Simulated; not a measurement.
# ThGe2 (AlB2 type): how the settings move a single-point run

Aim: see which settings change the result for ThGe2 (AlB2 type), by how much, and at what cost.

Program: an electronic-structure code. Level of theory: reference: DFT PBEsol, scalar-relativistic, plane waves, PAW. These are calculated values, not measurements.

### Step 1. The system as given

The structure is hexagonal, space group P6/mmm (No. 191). Conventional cell: a = 4.378 Å, b = 4.378 Å, c = 3.997 Å, α = 90.00°, β = 90.00°, γ = 120.00°. Around Th (site symmetry 6/mmm) lie 12 Ge at 3.22 Å. Ge (site symmetry -6m2) is surrounded by 3 Ge at 2.53 Å.

As a file:

```
Th Ge
1.0
     4.37795    0.00000    0.00000
    -2.18898    3.79142    0.00000
     0.00000    0.00000    3.99722
Th Ge
1 2
Cartesian
  0.0000 0.0000 0.0000
  0.0000 2.5276 1.9986
  2.1890 1.2638 1.9986
```

### Step 2. Reference

Input file input.yaml:

```yaml
crystal:
  lattice:
    - [4.3779523034, 0.0, 0.0]
    - [-2.1889761517, 3.7914179113, 0.0]
    - [0.0, 0.0, 3.9972209263]
  atoms:
    - { symbol: Th, position: [0.0, 0.0, 0.0] }
    - { symbol: Ge, position: [0.3333333333, 0.6666666667, 0.5] }
    - { symbol: Ge, position: [0.6666666667, 0.3333333333, 0.5] }
basis:
  ecutwfc: 420
  ecutrho_ratio: 4
kpoints:
  mp_grid: { grid: [8, 8, 8] }
  band_path:
    path:
      - [[0.0, 0.0, 0.0], [0.5, 0.0, 0.0], [0.33333333, 0.33333333, 0.0], [0.0, 0.0, 0.0], [0.0, 0.0, 0.5], [0.5, 0.0, 0.5], [0.33333333, 0.33333333, 0.5], [0.0, 0.0, 0.5]]
      - [[0.5, 0.0, 0.5], [0.5, 0.0, 0.0]]
      - [[0.33333333, 0.33333333, 0.5], [0.33333333, 0.33333333, 0.0]]
    npoints: 14
hamiltonian:
  xc: pbesol
scf:
  occupations: { method: gaussian, width: 0.05 }
  n_extra_bands: 13
output:
  forces: true
  stress: true
  eigenvalues: true
  populations: true
  hubbard: { sites: [{ species: Th, l: f }] }
  dos: { projected: true, de: 0.02, nscf_kmesh: { grid: [12, 12, 12] } }
  bader: false
  write_density: true
  write_potential: true
  elf: true
  volumetric_format: npy
```

Launch:

```
$ dft run input.yaml --threads 4 --pin off --max-ram 4096MiB --backend cpu --events-out ev --progress --plain --runs-dir out
```

From the output:

```text
[...]
Basis set: ecut = 420 eV, 1315 PW (Γ), exchange–correlation on 60×60×54 points (8 copies of the dense FFT grid, shifted against one another)
[...]
k-points: 50 of 512
[...]
SCF iter   1: F=—  HF=-21564.846218 eV  |F-HF|=—  |Δ(HF+E_count)|=         —  Δρ=3.78e-3  dr2=1.77e-2  ethr=1.77e-3  ⟨swp⟩=5.5  Hψ=6550  notcnv=0  defer=55
preconditioner: auto → Kerker (q_TF=auto, 2.508 Å⁻¹)  [metal: Δε(μ)=0.048 eV  Ē_g=20.089 eV  σ=0.050 eV  W_gap=0.47  n_scr=20 (ndim 8)  ℏωp=28.1 eV  f_vac=0.000  D(μ)=1.41/eV (n_scr^D=8)]
SCF iter   2: F=—  HF=-21564.842069 eV  |F-HF|=—  |Δ(HF+E_count)|=   4.15e-3  Δρ=2.40e-3  dr2=7.42e-3  ethr=4.42e-5  ⟨swp⟩=2.0  Hψ=2307  notcnv=0  defer=116
[...]
SCF iter   6: F=—  HF=-21564.839602 eV  |F-HF|=—  |Δ(HF+E_count)|=   6.26e-5  Δρ=8.56e-5  dr2=3.92e-6  ethr=1.04e-7  ⟨swp⟩=2.0  Hψ=2347  notcnv=0  defer=116
SCF iter   7: F=-21564.839598 eV  HF=-21564.839598 eV  |F-HF|=6.34e-8  |Δ(HF+E_count)|=   3.08e-6  Δρ=8.35e-6  dr2=9.48e-8  ethr=2.50e-10  ⟨swp⟩=11.7  Hψ=11474  notcnv=0
[...]
SCF converged after 7 iterations
Free energy (F): -21564.839598 eV
[...]
E sigma→0 (E₀):  -21564.838705 eV
[...]
Fermi energy:    13.988405 eV
[...]
  P = ⅓ Tr σ = -0.0000 GPa (-0.000 kbar)
[...]
```

Run time: 10 s. Hardware: 4 threads of Arm Neoverse N1, shared host; peak memory 0.48 GiB.

### Step 3. Variant: occupations.method methfessel_paxton, occupations.width 0.025

Input file input.yaml:

```yaml
crystal:
  lattice:
    - [4.377952303399, 0.0, 0.0]
    - [-2.1889761517, 3.7914179113, 0.0]
    - [0.0, 0.0, 3.9972209263]
  atoms:
    - { symbol: Th, position: [0.0, 0.0, 0.0] }
    - { symbol: Ge, position: [0.3333333333333, 0.6666666666667, 0.5] }
    - { symbol: Ge, position: [0.6666666666667, 0.3333333333333, 0.5] }
basis:
  ecutwfc: 420
  ecutrho_ratio: 4
kpoints:
  mp_grid: { grid: [8, 8, 8] }
hamiltonian:
  xc: pbesol
scf:
  occupations: { method: methfessel_paxton, width: 0.025 }
output:
  forces: true
  stress: true
```

Launch:

```
$ dft run input.yaml --threads 4 --pin off --max-ram 4096MiB --backend cpu --events-out ev --progress --plain --runs-dir out
```

The log of the run, cut to the lines that bear on the results:

```text
Warning: RAYON_NUM_THREADS=4 ignored (pool sized by the plan → 4); use --threads N
[...]
Pseudopotentials: kind: paw
Pseudopotential: Th, paw, valence charge 12, recommended cutoff 420 eV (normal), Th.paw
Pseudopotential: Ge, paw, valence charge 14, recommended cutoff 420 eV (normal), Ge.paw
Functional definition: PBEsol
[...]
Crystal: 3 atoms, lattice volume = 66.348 Å³
Basis set: ecut = 420 eV, 1315 PW (Γ), exchange–correlation on 60×60×54 points (8 copies of the dense FFT grid, shifted against one another)
Bands: 24, of which v1, the nominal top of the filled ones, is band 20 counted from 1 (19 counted from 0)
Symmetry: 24 space group operations
Space group: P6/mmm (ITA 191), of the structure as read, at distance tolerance 4.0e-5 Å
k-points: 50 of 512
[...]
SCF iter   1: F=—  HF=-21564.846275 eV  |F-HF|=—  |Δ(HF+E_count)|=         —  Δρ=3.79e-3  dr2=1.79e-2  ethr=1.77e-3  ⟨swp⟩=5.1  Hψ=4808  notcnv=0
[...]
SCF iter   6: F=-21564.838690 eV  HF=-21564.838690 eV  |F-HF|=9.37e-8  |Δ(HF+E_count)|=   2.78e-7  S|Δr|=    0.00e0  Δρ=1.24e-5  dr2=6.27e-8  ethr=2.50e-10  ⟨swp⟩=4.0  Hψ=5817  notcnv=0
[...]
SCF converged after 6 iterations
Stability not checked: this state was not tested for a lower state beside it, because cold or Methfessel-Paxton smearing, or corrected tetrahedra, fill the levels in a way that the test cannot read (fill_not_monotonic; see scf.lower_state_search)
Free energy (F): -21564.838690 eV
[...]
E sigma→0 (E₀):  -21564.838677 eV
Entropy (-TS):   -0.000054 eV (-0.018 meV/atom)
Fermi energy:    13.984445 eV
[...]
--- Forces (eV/Å), atoms counted from 1 ---
  atom   1  Th     0.00000000     0.00000000     0.00000000
  atom   2  Ge     0.00000000     0.00000000    -0.00000000
  atom   3  Ge    -0.00000000    -0.00000000     0.00000000
[...]
--- Stress (GPa, compression-positive) ---
        0.085235       0.000000       0.000000
        0.000000       0.085235       0.000000
        0.000000       0.000000      -0.031511
  P = ⅓ Tr σ = 0.0463 GPa (0.463 kbar)
```

It took 2.3 s on 4 threads of Arm Neoverse N1, shared host; peak memory 0.41 GiB.

Changing the smearing leaves the energy as it was (0.0 meV/atom).

### Step 4. Variant: dr2_threshold 1.0e-09

Input file input.yaml:

```yaml
crystal:
  lattice:
    - [4.377952303399, 0.0, 0.0]
    - [-2.1889761517, 3.7914179113, 0.0]
    - [0.0, 0.0, 3.9972209263]
  atoms:
    - { symbol: Th, position: [0.0, 0.0, 0.0] }
    - { symbol: Ge, position: [0.3333333333333, 0.6666666666667, 0.5] }
    - { symbol: Ge, position: [0.6666666666667, 0.3333333333333, 0.5] }
basis:
  ecutwfc: 420
  ecutrho_ratio: 4
kpoints:
  mp_grid: { grid: [8, 8, 8] }
hamiltonian:
  xc: pbesol
scf:
  occupations: { method: gaussian, width: 0.05 }
  convergence: { dr2_threshold: 1.0e-09 }
output:
  forces: true
  stress: true
```

Launch:

```
$ dft run input.yaml --threads 4 --pin off --max-ram 4096MiB --backend cpu --events-out ev --progress --plain --runs-dir out
```

The log of the run, cut to the lines that bear on the results:

```text
Warning: output.stress: scf.convergence.dr2_threshold = 1e-9 eV is looser than the 3e-10 eV advised for a printed stress (1e-10 eV for each atom of the cell: 3). What an SCF threshold leaves in a stress goes as its square root, and in the free energy as the threshold itself, and one [...]
Warning: RAYON_NUM_THREADS=4 ignored (pool sized by the plan → 4); use --threads N
[...]
[... 4 set-up lines as earlier in the session ...]
[...]
Crystal: 3 atoms, lattice volume = 66.348 Å³
Basis set: ecut = 420 eV, 1315 PW (Γ), exchange–correlation on 60×60×54 points (8 copies of the dense FFT grid, shifted against one another)
Bands: 24, of which v1, the nominal top of the filled ones, is band 20 counted from 1 (19 counted from 0)
[... 2 set-up lines as earlier in the session ...]
k-points: 50 of 512
[...]
SCF iter   1: F=—  HF=-21564.847075 eV  |F-HF|=—  |Δ(HF+E_count)|=         —  Δρ=3.77e-3  dr2=1.77e-2  ethr=1.77e-3  ⟨swp⟩=4.7  Hψ=4675  notcnv=0
[...]
SCF iter   9: F=-21564.839598 eV  HF=-21564.839598 eV  |F-HF|=6.91e-11  |Δ(HF+E_count)|=  5.06e-10  Δρ=3.95e-7  dr2=7.42e-11  ethr=2.50e-12  ⟨swp⟩=4.5  Hψ=4449  notcnv=0
[...]
SCF converged after 9 iterations
Free energy (F): -21564.839598 eV
[...]
E sigma→0 (E₀):  -21564.838705 eV
Entropy (-TS):   -0.001786 eV (-0.595 meV/atom)
Fermi energy:    13.988475 eV
[...]
--- Forces (eV/Å), atoms counted from 1 ---
  atom   1  Th     0.00000000    -0.00000000     0.00000000
  atom   2  Ge     0.00000000     0.00000000    -0.00000000
  atom   3  Ge    -0.00000000    -0.00000000     0.00000000
[...]
--- Stress (GPa, compression-positive) ---
        0.001839       0.000000       0.000000
        0.000000       0.001839       0.000000
        0.000000       0.000000      -0.003044
  P = ⅓ Tr σ = 0.0002 GPa (0.002 kbar)
```

It took 2.6 s on 4 threads of Arm Neoverse N1, shared host; peak memory 0.42 GiB.

With the changed convergence setting the energy agrees within 0.5 meV/atom.

### Step 5. Changing settings: occupations.method cold, occupations.width 0.1

Input file input.yaml:

```yaml
crystal:
  lattice:
    - [4.377952303399, 0.0, 0.0]
    - [-2.1889761517, 3.7914179113, 0.0]
    - [0.0, 0.0, 3.9972209263]
  atoms:
    - { symbol: Th, position: [0.0, 0.0, 0.0] }
    - { symbol: Ge, position: [0.3333333333333, 0.6666666666667, 0.5] }
    - { symbol: Ge, position: [0.6666666666667, 0.3333333333333, 0.5] }
basis:
  ecutwfc: 420
  ecutrho_ratio: 4
kpoints:
  mp_grid: { grid: [8, 8, 8] }
hamiltonian:
  xc: pbesol
scf:
  occupations: { method: cold, width: 0.1 }
output:
  forces: true
  stress: true
  write_density: true
  write_potential: true
  elf: true
  volumetric_format: npy
```

Launch:

```
$ dft run input.yaml --threads 4 --pin off --max-ram 4096MiB --backend cpu --events-out ev --progress --plain --runs-dir out
```

The log of the run, cut to the lines that bear on the results:

```text
Warning: RAYON_NUM_THREADS=4 ignored (pool sized by the plan → 4); use --threads N
[...]
[... 4 set-up lines as earlier in the session ...]
[...]
Crystal: 3 atoms, lattice volume = 66.348 Å³
Basis set: ecut = 420 eV, 1315 PW (Γ), exchange–correlation on 60×60×54 points (8 copies of the dense FFT grid, shifted against one another)
Bands: 24, of which v1, the nominal top of the filled ones, is band 20 counted from 1 (19 counted from 0)
[... 2 set-up lines as earlier in the session ...]
k-points: 50 of 512
[...]
SCF iter   1: F=—  HF=-21564.846077 eV  |F-HF|=—  |Δ(HF+E_count)|=         —  Δρ=3.75e-3  dr2=1.77e-2  ethr=1.77e-3  ⟨swp⟩=4.3  Hψ=4542  notcnv=0
[...]
Free energy (F): -21564.838578 eV
[...]
E sigma→0 (E₀):  -21564.838801 eV
Entropy (-TS):   0.000669 eV (0.223 meV/atom)
Fermi energy:    13.987760 eV
[...]
--- Forces (eV/Å), atoms counted from 1 ---
  atom   1  Th    -0.00000000     0.00000000     0.00000000
  atom   2  Ge     0.00000000     0.00000000    -0.00000000
  atom   3  Ge    -0.00000000    -0.00000000     0.00000000
[...]
--- Stress (GPa, compression-positive) ---
       -0.106609       0.000000       0.000000
        0.000000      -0.106609       0.000000
        0.000000       0.000000       0.068023
  P = ⅓ Tr σ = -0.0484 GPa (-0.484 kbar)
--- Band table (eV; the first three rows and the last of 50) ---
  k-point 0: bands = ["-25.7693", "-10.4949", "-10.4949", "-10.4326", "-10.4154", "-10.4154", "-10.3991", "-10.3991", "-10.3198", "-10.3198", "-10.2666", "-3.5943", "-3.5943", "-3.4985", "1.9545", "10.1882", "10.5100", "10.5100", "12.4482", "12.5621", "14.5274", "14.5274", "15.7830", "15.7830"]
[...]
```

Run time: 3.1 s. Hardware: 4 threads of Arm Neoverse N1, shared host; peak memory 0.42 GiB.

Changing the smearing leaves the energy as it was (0.0 meV/atom).

### Step 6. A further run, with the input changed

Input file input.yaml:

```yaml
crystal:
  lattice:
    - [4.377952303399, 0.0, 0.0]
    - [-2.1889761517, 3.7914179113, 0.0]
    - [0.0, 0.0, 3.9972209263]
  atoms:
    - { symbol: Th, position: [0.0, 0.0, 0.0] }
    - { symbol: Ge, position: [0.3333333333333, 0.6666666666667, 0.5] }
    - { symbol: Ge, position: [0.6666666666667, 0.3333333333333, 0.5] }
basis:
  ecutwfc: 420
  ecutrho_ratio: 4
kpoints:
  mp_grid: { grid: [8, 8, 8] }
hamiltonian:
  xc: pbesol
scf:
  occupations: { method: gaussian, width: 0.05 }
  convergence: { dr2_threshold: 0.0001 }
  algorithm: density_mixing
output:
  forces: true
  stress: true
  write_density: true
  write_potential: true
  elf: true
  volumetric_format: npy
```

Launch:

```
$ dft run input.yaml --threads 4 --pin off --max-ram 4096MiB --backend cpu --events-out ev --progress --plain --runs-dir out
```

The log of the run, cut to the lines that bear on the results:

```text
Warning: scf.convergence.dr2_threshold = 1e-4 eV is looser than this run's default, which is 1e-7 eV or tighter. The error in the forces grows as the threshold's square root, so leave the key out unless less accurate forces are enough
Warning: output.stress: scf.convergence.dr2_threshold = 1e-4 eV is looser than the 3e-10 eV advised for a printed stress (1e-10 eV for each atom of the cell: 3). What an SCF threshold leaves in a stress goes as its square root, and in the free energy as the threshold itself, and one [...]
Warning: RAYON_NUM_THREADS=4 ignored (pool sized by the plan → 4); use --threads N
[...]
[... 4 set-up lines as earlier in the session ...]
[...]
Crystal: 3 atoms, lattice volume = 66.348 Å³
Basis set: ecut = 420 eV, 1315 PW (Γ), exchange–correlation on 60×60×54 points (8 copies of the dense FFT grid, shifted against one another)
Bands: 24, of which v1, the nominal top of the filled ones, is band 20 counted from 1 (19 counted from 0)
[...]
k-points: 50 of 512
[...]
SCF iter   1: F=—  HF=-21564.847075 eV  |F-HF|=—  |Δ(HF+E_count)|=         —  Δρ=3.77e-3  dr2=1.77e-2  ethr=1.77e-3  ⟨swp⟩=4.7  Hψ=4675  notcnv=0
[...]
SCF iter   6: F=-21564.839598 eV  HF=-21564.839599 eV  |F-HF|=3.73e-7  |Δ(HF+E_count)|=   2.01e-5  Δρ=3.15e-5  dr2=7.55e-7  ethr=5.71e-8  ⟨swp⟩=10.2  Hψ=10293  notcnv=0
[...]
SCF converged after 6 iterations
Free energy (F): -21564.839598 eV
[...]
E sigma→0 (E₀):  -21564.838705 eV
Entropy (-TS):   -0.001787 eV (-0.596 meV/atom)
Fermi energy:    13.988343 eV
[...]
--- Forces (eV/Å), atoms counted from 1 ---
  atom   1  Th     0.00000000    -0.00000000     0.00000000
  atom   2  Ge     0.00000000     0.00000000    -0.00000000
  atom   3  Ge    -0.00000000    -0.00000000     0.00000000
[...]
--- Stress (GPa, compression-positive) ---
        0.002674       0.000000       0.000000
        0.000000       0.002674       0.000000
        0.000000       0.000000      -0.004112
  P = ⅓ Tr σ = 0.0004 GPa (0.004 kbar)
--- Band table (eV; the first three rows and the last of 50) ---
  k-point 0: bands = ["-25.7709", "-10.4924", "-10.4924", "-10.4299", "-10.4128", "-10.4128", "-10.3966", "-10.3966", "-10.3171", "-10.3171", "-10.2639", "-3.5951", "-3.5951", "-3.5003", "1.9549", "10.1891", "10.5103", "10.5103", "12.4476", "12.5625", "14.5264", "14.5264", "15.7817", "15.7817"]
[...]
```

Wall time 3.2 s (4 threads of Arm Neoverse N1, shared host); peak memory 0.42 GiB.

### Step 7. A look at that input

The program finished normally, with warnings (force scf threshold loose, stress scf threshold loose). Its log warns: «scf.convergence.dr2_threshold = 1e-4 eV is looser than this run's default, which is 1e-7 eV or tighter. The error in the forces grows as the threshold's square root ...»


The way back: delete scf.convergence.dr2_threshold (the default then holds).

Same state: the changed convergence setting and solver leaves the energy within 0.5 meV/atom.

### Step 8. Variant: lower_state_search off

Input file input.yaml:

```yaml
crystal:
  lattice:
    - [4.377952303399, 0.0, 0.0]
    - [-2.1889761517, 3.7914179113, 0.0]
    - [0.0, 0.0, 3.9972209263]
  atoms:
    - { symbol: Th, position: [0.0, 0.0, 0.0] }
    - { symbol: Ge, position: [0.3333333333333, 0.6666666666667, 0.5] }
    - { symbol: Ge, position: [0.6666666666667, 0.3333333333333, 0.5] }
basis:
  ecutwfc: 420
  ecutrho_ratio: 4
kpoints:
  mp_grid: { grid: [8, 8, 8] }
hamiltonian:
  xc: pbesol
scf:
  occupations: { method: gaussian, width: 0.05 }
  lower_state_search: "off"
output:
  forces: true
  stress: true
```

Launch:

```
$ dft run input.yaml --threads 4 --pin off --max-ram 4096MiB --backend cpu --events-out ev --progress --plain --runs-dir out
```

The log of the run, cut to the lines that bear on the results:

```text
Warning: RAYON_NUM_THREADS=4 ignored (pool sized by the plan → 4); use --threads N
[...]
[... 4 set-up lines as earlier in the session ...]
[...]
Crystal: 3 atoms, lattice volume = 66.348 Å³
Basis set: ecut = 420 eV, 1315 PW (Γ), exchange–correlation on 60×60×54 points (8 copies of the dense FFT grid, shifted against one another)
Bands: 24, of which v1, the nominal top of the filled ones, is band 20 counted from 1 (19 counted from 0)
[... 2 set-up lines as earlier in the session ...]
k-points: 50 of 512
[...]
SCF iter   1: F=—  HF=-21564.847075 eV  |F-HF|=—  |Δ(HF+E_count)|=         —  Δρ=3.77e-3  dr2=1.77e-2  ethr=1.77e-3  ⟨swp⟩=4.7  Hψ=4675  notcnv=0
[...]
SCF iter   7: F=-21564.839598 eV  HF=-21564.839598 eV  |F-HF|=9.38e-9  |Δ(HF+E_count)|=   1.54e-7  Δρ=5.65e-6  dr2=3.05e-8  ethr=2.50e-10  ⟨swp⟩=3.1  Hψ=5448  notcnv=0
[...]
SCF converged after 7 iterations
Free energy (F): -21564.839598 eV
[...]
E sigma→0 (E₀):  -21564.838705 eV
Entropy (-TS):   -0.001786 eV (-0.595 meV/atom)
Fermi energy:    13.988443 eV
[...]
--- Forces (eV/Å), atoms counted from 1 ---
  atom   1  Th    -0.00000000    -0.00000000     0.00000000
  atom   2  Ge     0.00000000     0.00000000    -0.00000000
  atom   3  Ge    -0.00000000    -0.00000000     0.00000000
[...]
--- Stress (GPa, compression-positive) ---
        0.001934       0.000000       0.000000
        0.000000       0.001934       0.000000
        0.000000       0.000000      -0.003139
  P = ⅓ Tr σ = 0.0002 GPa (0.002 kbar)
```

It took 2.4 s on 4 threads of Arm Neoverse N1, shared host; peak memory 0.41 GiB.

The changed input (search for lower states) leaves the energy the same to the digits printed.

### Step 9. Comparison

| run | ending | energy change | pressure (GPa) | gap (eV) | force (eV/Å) | cycles | time |
| --- | --- | --- | --- | --- | --- | --- | --- |
| reference | converged | 0 | 0.0 | 0.00 | 0.00 | 7 | 10 s (other work) |
| 1: occupations.method methfessel_paxton, occupations.width 0.025 | converged | 0.0 meV/atom (σ→0) | 0.0 | 0.00 | 0.00 | 6 | 2.3 s |
| 2: dr2_threshold 1.0e-09 | converged | 0.0 meV/atom | 0.0 | 0.00 | 0.00 | 9 | 2.6 s |
| 3: occupations.method cold, occupations.width 0.1 | converged | 0.0 meV/atom (σ→0) | 0.0 | 0.00 | 0.00 | 7 | 3.1 s |
| 4: dr2_threshold 0.0001, scf.algorithm density_mixing | converged | 0.0 meV/atom | 0.0 | 0.00 | 0.00 | 6 | 3.2 s |
| 5: lower_state_search off | converged | 0.0 meV/atom | 0.0 | 0.00 | 0.00 | 7 | 2.4 s |

Times don't compare one to one where runs were asked for different outputs or read a saved state (see the inputs); cycles count all SCF loops of a run, searches for a lower state included, where those made up much of it.

Residual by cycle in the longest SCF loop of each run; runs are numbered as in the table. The quantity is the density residual dr2, in eV.

| cycle | reference | run 1 | run 2 | run 3 | run 4 | run 5 |
| --- | --- | --- | --- | --- | --- | --- |
| 1 | 0.0177 | 0.0179 | 0.0177 | 0.0177 | 0.0177 | 0.0177 |
| 2 | 0.00742 | 0.0036 | 0.00744 | 0.00752 | 0.00744 | 0.00744 |
| 3 | 4.5e-4 | 2.7e-4 | 5.0e-4 | 4.7e-4 | 5.0e-4 | 5.0e-4 |
| 4 | 1.5e-4 | 2.9e-5 | 1.9e-4 | 1.7e-4 | 1.9e-4 | 1.9e-4 |
| 5 | 4.2e-5 | 1.8e-6 | 2.3e-5 | 2.1e-5 | 2.3e-5 | 2.3e-5 |
| 6 | 3.9e-6 | 6.3e-8 | 7.6e-7 | 6.9e-7 | 7.5e-7 | 7.6e-7 |
| 7 | 9.5e-8 | - | 3.0e-8 | 2.8e-8 | - | 3.1e-8 |
| 8 | - | - | 1.4e-9 | - | - | - |
| 9 | - | - | 7.4e-11 | - | - | - |

**Reading.** Among the runs that keep the physical model, none moves the energy noticeably.
